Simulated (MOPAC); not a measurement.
# CH6Cl2O4Si2 (SMILES O[Si](O)(Cl)C[Si](O)(O)Cl) at PM6, part 2 of 2

MOPAC 23.2.5. The steps go on from the part before.

## 3. The doublet cation: the energy at PM6

run.mop reads:

```
PM6 UHF 1SCF DOUBLET DISP CHARGE=1 AUX(PRECISION=6) T=10M THREADS=1
PM6 energy

O     -0.352199 +1    -0.970825 +1    -2.701755 +1
Si     0.442651 +1    -0.455871 +1    -1.452855 +1
O      1.462178 +1    -1.508865 +1    -0.926785 +1
Cl     1.482342 +1     1.148283 +1    -2.060240 +1
C     -0.793550 +1    -0.010728 +1    -0.168318 +1
Si    -0.175897 +1     0.463847 +1     1.495939 +1
O     -1.412736 +1     0.946935 +1     2.328608 +1
O      0.936536 +1     1.549901 +1     1.406746 +1
Cl     0.588668 +1    -1.112598 +1     2.472455 +1
H     -0.709179 +1    -1.329131 +1    -3.431157 +1
H      2.031005 +1    -2.128965 +1    -0.635511 +1
H     -1.400828 +1     0.837839 +1    -0.592925 +1
H     -1.491563 +1    -0.880933 +1    -0.010862 +1
H     -2.038769 +1     1.289753 +1     2.856371 +1
H      1.555640 +1     2.188167 +1     1.358953 +1
```

On the command line:

```
$ mopac run.mop
```

run.out:

```text
MOPAC v23.2.5
PM6 CALCULATION RESULTS

 *  PM6        - The PM6 Hamiltonian to be used
 *  DOUBLET    - SPIN STATE DEFINED AS A DOUBLET
 *  UHF        - UNRESTRICTED HARTREE-FOCK CALCULATION
 *
 *
 *
 *                 CHARGE ON SYSTEM = +1
 *
 *
 *
 *  1SCF       - DO 1 SCF AND THEN STOP
 *  THREADS=1  - MULTI-THREADING NOT USED
 *  AUX        - OUTPUT AUXILIARY INFORMATION
 *  DISP       - PRINT DISPERSION AND HYDROGEN BOND ENERGIES
PM6 UHF 1SCF DOUBLET DISP CHARGE=1 AUX(PRECISION=6) T=10M THREADS=1
 PM6 energy

   ATOM   CHEMICAL          X               Y               Z
  NUMBER   SYMBOL      (ANGSTROMS)     (ANGSTROMS)     (ANGSTROMS)

     1       O         -0.35219900  *  -0.97082500  *  -2.70175500  *
     2      Si          0.44265100  *  -0.45587100  *  -1.45285500  *
     3       O          1.46217800  *  -1.50886500  *  -0.92678500  *
     4      Cl          1.48234200  *   1.14828300  *  -2.06024000  *
     5       C         -0.79355000  *  -0.01072800  *  -0.16831800  *
     6      Si         -0.17589700  *   0.46384700  *   1.49593900  *
     7       O         -1.41273600  *   0.94693500  *   2.32860800  *
     8       O          0.93653600  *   1.54990100  *   1.40674600  *
     9      Cl          0.58866800  *  -1.11259800  *   2.47245500  *
    10       H         -0.70917900  *  -1.32913100  *  -3.43115700  *
    11       H          2.03100500  *  -2.12896500  *  -0.63551100  *
    12       H         -1.40082800  *   0.83783900  *  -0.59292500  *
    13       H         -1.49156300  *  -0.88093300  *  -0.01086200  *
    14       H         -2.03876900  *   1.28975300  *   2.85637100  *
    15       H          1.55564000  *   2.18816700  *   1.35895300  *

          CARTESIAN COORDINATES

    NO.       ATOM           X           Y           Z

     1         O         -0.3522     -0.9708     -2.7018
     2        Si          0.4427     -0.4559     -1.4529
     3         O          1.4622     -1.5089     -0.9268
     4        Cl          1.4823      1.1483     -2.0602
     5         C         -0.7935     -0.0107     -0.1683
     6        Si         -0.1759      0.4638      1.4959
     7         O         -1.4127      0.9469      2.3286
     8         O          0.9365      1.5499      1.4067
     9        Cl          0.5887     -1.1126      2.4725
    10         H         -0.7092     -1.3291     -3.4312
    11         H          2.0310     -2.1290     -0.6355
    12         H         -1.4008      0.8378     -0.5929
    13         H         -1.4916     -0.8809     -0.0109
    14         H         -2.0388      1.2898      2.8564
    15         H          1.5556      2.1882      1.3590

           Empirical Formula: C H6 O4 Si2 Cl2  =    15 atoms

      MOLECULAR POINT GROUP   :   C2

 DOUBLET STATE CALCULATION

          UHF CALCULATION, NO. OF ALPHA ELECTRONS =   28
                           NO. OF BETA  ELECTRONS =   27

 -------------------------------------------------------------------------------
 PM6 UHF 1SCF DOUBLET DISP CHARGE=1 AUX(PRECISION=6) T=10M THREADS=1
 PM6 energy

     1SCF WAS SPECIFIED, SO BFGS WAS NOT USED
     SCF FIELD WAS ACHIEVED

                              PM6 CALCULATION

          FINAL HEAT OF FORMATION =       -199.20321 KCAL/MOL =    -833.46621 KJ/MOL

          TOTAL ENERGY            =     -46714.16680 KCAL/MOL = ELECTRONIC ENERGY + CORE-CORE REPULSION
          ENERGY OF ATOMS         =      46514.96360 KCAL/MOL
                              SUM =       -199.20321 KCAL/MOL
          DISPERSION ENERGY       =          0.00000 KCAL/MOL
                              SUM =       -199.20321 KCAL/MOL = FINAL HEAT OF FORMATION

          TOTAL ENERGY            =      -2025.71800 EV
          ELECTRONIC ENERGY       =      -7950.71840 EV
          CORE-CORE REPULSION     =       5925.00040 EV
          COSMO AREA              =        182.60 SQUARE ANGSTROMS
          COSMO VOLUME            =        190.01 CUBIC ANGSTROMS

          IONIZATION POTENTIAL    =         14.942984 EV
          ALPHA SOMO LUMO (EV)    =        -14.976 -3.829
          BETA  SOMO LUMO (EV)    =        -14.943 -9.016
          NO. OF ALPHA ELECTRONS  =         28
          NO. OF BETA  ELECTRONS  =         27
          MOLECULAR WEIGHT        =        209.1330         POINT GROUP:  C2

          MOLECULAR DIMENSIONS (Angstroms)

            Atom       Atom       Distance
            H    14    H    10     6.93970
            H    13    H    15     4.15756
            H    12    H    11     4.00819

          SCF CALCULATIONS        =          1

          WALL-CLOCK TIME         =      0.734 SECONDS
          COMPUTATION TIME        =      0.735 SECONDS

   ATOM   CHEMICAL          X               Y               Z
  NUMBER   SYMBOL      (ANGSTROMS)     (ANGSTROMS)     (ANGSTROMS)

     1       O         -0.35219900  *  -0.97082500  *  -2.70175500  *
     2      Si          0.44265100  *  -0.45587100  *  -1.45285500  *
     3       O          1.46217800  *  -1.50886500  *  -0.92678500  *
     4      Cl          1.48234200  *   1.14828300  *  -2.06024000  *
     5       C         -0.79355000  *  -0.01072800  *  -0.16831800  *
     6      Si         -0.17589700  *   0.46384700  *   1.49593900  *
     7       O         -1.41273600  *   0.94693500  *   2.32860800  *
     8       O          0.93653600  *   1.54990100  *   1.40674600  *
     9      Cl          0.58866800  *  -1.11259800  *   2.47245500  *
    10       H         -0.70917900  *  -1.32913100  *  -3.43115700  *
    11       H          2.03100500  *  -2.12896500  *  -0.63551100  *
    12       H         -1.40082800  *   0.83783900  *  -0.59292500  *
    13       H         -1.49156300  *  -0.88093300  *  -0.01086200  *
    14       H         -2.03876900  *   1.28975300  *   2.85637100  *
    15       H          1.55564000  *   2.18816700  *   1.35895300  *

                             CARTESIAN COORDINATES

   1    O       -0.352199000    -0.970825000    -2.701755000
   2   Si        0.442651000    -0.455871000    -1.452855000
   3    O        1.462178000    -1.508865000    -0.926785000
   4   Cl        1.482342000     1.148283000    -2.060240000
   5    C       -0.793550000    -0.010728000    -0.168318000
   6   Si       -0.175897000     0.463847000     1.495939000
   7    O       -1.412736000     0.946935000     2.328608000
   8    O        0.936536000     1.549901000     1.406746000
   9   Cl        0.588668000    -1.112598000     2.472455000
  10    H       -0.709179000    -1.329131000    -3.431157000
  11    H        2.031005000    -2.128965000    -0.635511000
  12    H       -1.400828000     0.837839000    -0.592925000
  13    H       -1.491563000    -0.880933000    -0.010862000
  14    H       -2.038769000     1.289753000     2.856371000
  15    H        1.555640000     2.188167000     1.358953000

           Empirical Formula: C H6 O4 Si2 Cl2  =    15 atoms

      MOLECULAR POINT GROUP   :   C2

          ALPHA EIGENVALUES
 -35.12163 -34.96062 -34.71946 -34.47891 -30.93604 -29.43567 -29.27474 -25.87592
 -25.30507 -23.76288 -23.71609 -20.22134 -19.53659 -19.09501 -18.95895 -18.79894
 -18.78517 -18.36921 -18.19768 -18.18221 -17.45255 -17.38976 -16.56573 -16.29834
 -15.15664 -15.13911 -15.01977 -14.97596  -3.82878  -3.72741  -3.51105  -3.29638
  -3.12935  -2.76442  -2.29279  -2.25450  -2.10765  -2.09620  -1.66134  -1.65447
  -1.59607  -1.09263  -0.30253   0.04577   0.11076   0.68515   0.71899   0.83619
   2.41771   2.43129   2.56876   2.62879  83.61452  83.66122  83.69330  83.73744
  83.77581  83.84598  84.05759  84.07449  84.11726  84.13125

           BETA EIGENVALUES
 -35.07146 -34.88934 -34.68577 -34.42485 -30.59403 -29.18418 -28.99407 -25.73837
 -25.21625 -23.70185 -23.66106 -20.02987 -19.42211 -18.96400 -18.80657 -18.68256
 -18.54696 -18.18290 -18.11120 -17.60144 -17.32702 -17.30831 -16.23000 -15.10388
 -15.09307 -14.96457 -14.94298  -9.01631  -3.72421  -3.47166  -3.36963  -3.21270
  -3.08679  -2.66830  -2.26076  -2.22621  -2.10341  -2.07965  -1.64888  -1.57740
  -1.36832  -1.01277  -0.25134   0.11609   0.24600   0.70818   0.74490   0.94957
   2.44306   2.45498   2.58098   2.64450  83.68643  83.73829  83.76425  83.80301
  83.83791  83.91210  84.07354  84.08787  84.12998  84.14205

              NET ATOMIC CHARGES AND DIPOLE CONTRIBUTIONS

  ATOM NO.   TYPE          CHARGE      No. of ELECS.   s-Pop       p-Pop       d-Pop
    1          O          -0.452422        6.4524     1.53657     4.91585
    2         Si           0.651035        3.3490     0.82854     1.20040     1.32002
    3          O          -0.442671        6.4427     1.53411     4.90856
    4         Cl          -0.037136        7.0371     1.99209     5.04181     0.00323
    5          C          -0.387667        4.3877     1.16334     3.22433
    6         Si           0.647533        3.3525     0.82897     1.20164     1.32185
    7          O          -0.451910        6.4519     1.53662     4.91529
    8          O          -0.442685        6.4427     1.53412     4.90857
    9         Cl          -0.038756        7.0388     1.99209     5.04344     0.00323
   10          H           0.378439        0.6216     0.62156
   11          H           0.377736        0.6223     0.62226
   12          H           0.221216        0.7788     0.77878
   13          H           0.221385        0.7786     0.77862
   14          H           0.378333        0.6217     0.62167
   15          H           0.377569        0.6224     0.62243
 DIPOLE           X         Y         Z       TOTAL
 POINT-CHG.    -2.715    -0.044    -0.596     2.780
 HYBRID        -1.132    -0.017    -0.228     1.155
 SUM           -3.847    -0.061    -0.823     3.935

          ATOMIC ORBITAL ELECTRON POPULATIONS

     Atom    s        px        py        pz      x^2-y^2     xz        z^2       yz        xy
    1  O   1.53657   1.69834   1.72843   1.48908
    2 Si   0.82854   0.39902   0.40172   0.39967   0.24368   0.28552   0.25520   0.25188   0.28374
    3  O   1.53411   1.59530   1.58378   1.72948
    4 Cl   1.99209   1.70594   1.51661   1.81926   0.00067   0.00044   0.00046   0.00067   0.00100
    5  C   1.16334   1.26491   1.13165   0.82777
    6 Si   0.82897   0.39011   0.40123   0.41030   0.28139   0.25791   0.24334   0.23645   0.30276
    7  O   1.53662   1.55861   1.73416   1.62252
    8  O   1.53412   1.56543   1.57177   1.77136
    9 Cl   1.99209   1.78172   1.52938   1.73233   0.00062   0.00040   0.00056   0.00080   0.00086
   10  H   0.62156
   11  H   0.62226
   12  H   0.77878
   13  H   0.77862
   14  H   0.62167
   15  H   0.62243

                    (SZ)    =    0.500000
                    (S**2)  =    0.754462

          ATOMIC ORBITAL SPIN POPULATIONS

    Atom   Total    s     px     py     pz   x^2-y^2  xz     z^2    yz     xy
         Atomic
    1  O  0.0268  0.004  0.008  0.001  0.014
    2 Si  0.0755  0.007  0.019 -0.004  0.010  0.010  0.024 -0.001  0.003  0.008
    3  O  0.0049  0.001  0.003 -0.000  0.001
    4 Cl  0.0547 -0.000  0.030  0.024  0.001 -0.000 -0.000 -0.000 -0.000 -0.000
    5  C  0.7281  0.009  0.050  0.086  0.583
    6 Si  0.0719  0.006  0.005 -0.003  0.022 -0.001  0.013  0.018  0.008  0.003
    7  O  0.0276  0.004  0.002  0.001  0.021
    8  O  0.0049  0.001  0.004 -0.000  0.000
    9 Cl  0.0527 -0.000  0.023  0.022  0.008  0.000 -0.000 -0.000 -0.000 -0.000
   10  H  0.0006  0.001
   11  H  0.0008  0.001
   12  H -0.0251 -0.025
   13  H -0.0250 -0.025
   14  H  0.0005  0.001
   15  H  0.0008  0.001

 *                    *
 * JOB ENDED NORMALLY *
 *                    *

 TOTAL JOB TIME:             0.75 SECONDS

 == MOPAC DONE ==
```

Wall time 0.76 s (1 thread of Arm Neoverse N1, shared host).

## 4. Summary of results

This closing draws on all 2 parts.

At PM6:

```
                                          quantity            value
                     run 2, PM6: heat of formation  -420.6 kcal/mol
            run 2, PM6: lowest harmonic wavenumber          18 cm⁻¹
           run 2, PM6: highest harmonic wavenumber        2652 cm⁻¹
                     run 2, PM6: zero-point energy     187.6 kJ/mol
                      doublet cation: total energy     -74.44376 Eh
        doublet cation: HOMO energy (over α and β)        -14.94 eV
        doublet cation: LUMO energy (over α and β)         -9.02 eV
                 doublet cation: heat of formation  -199.2 kcal/mol
                              doublet cation: ⟨S²⟩            0.754
vertical ionisation energy (to the doublet cation)         9.602 eV
```

**Reading.** The vertical ionisation energy comes to 9.60 eV (221 kcal/mol). All 39 modes (run 2, PM6) are real, though the softest (18 cm⁻¹) is within numerical noise.
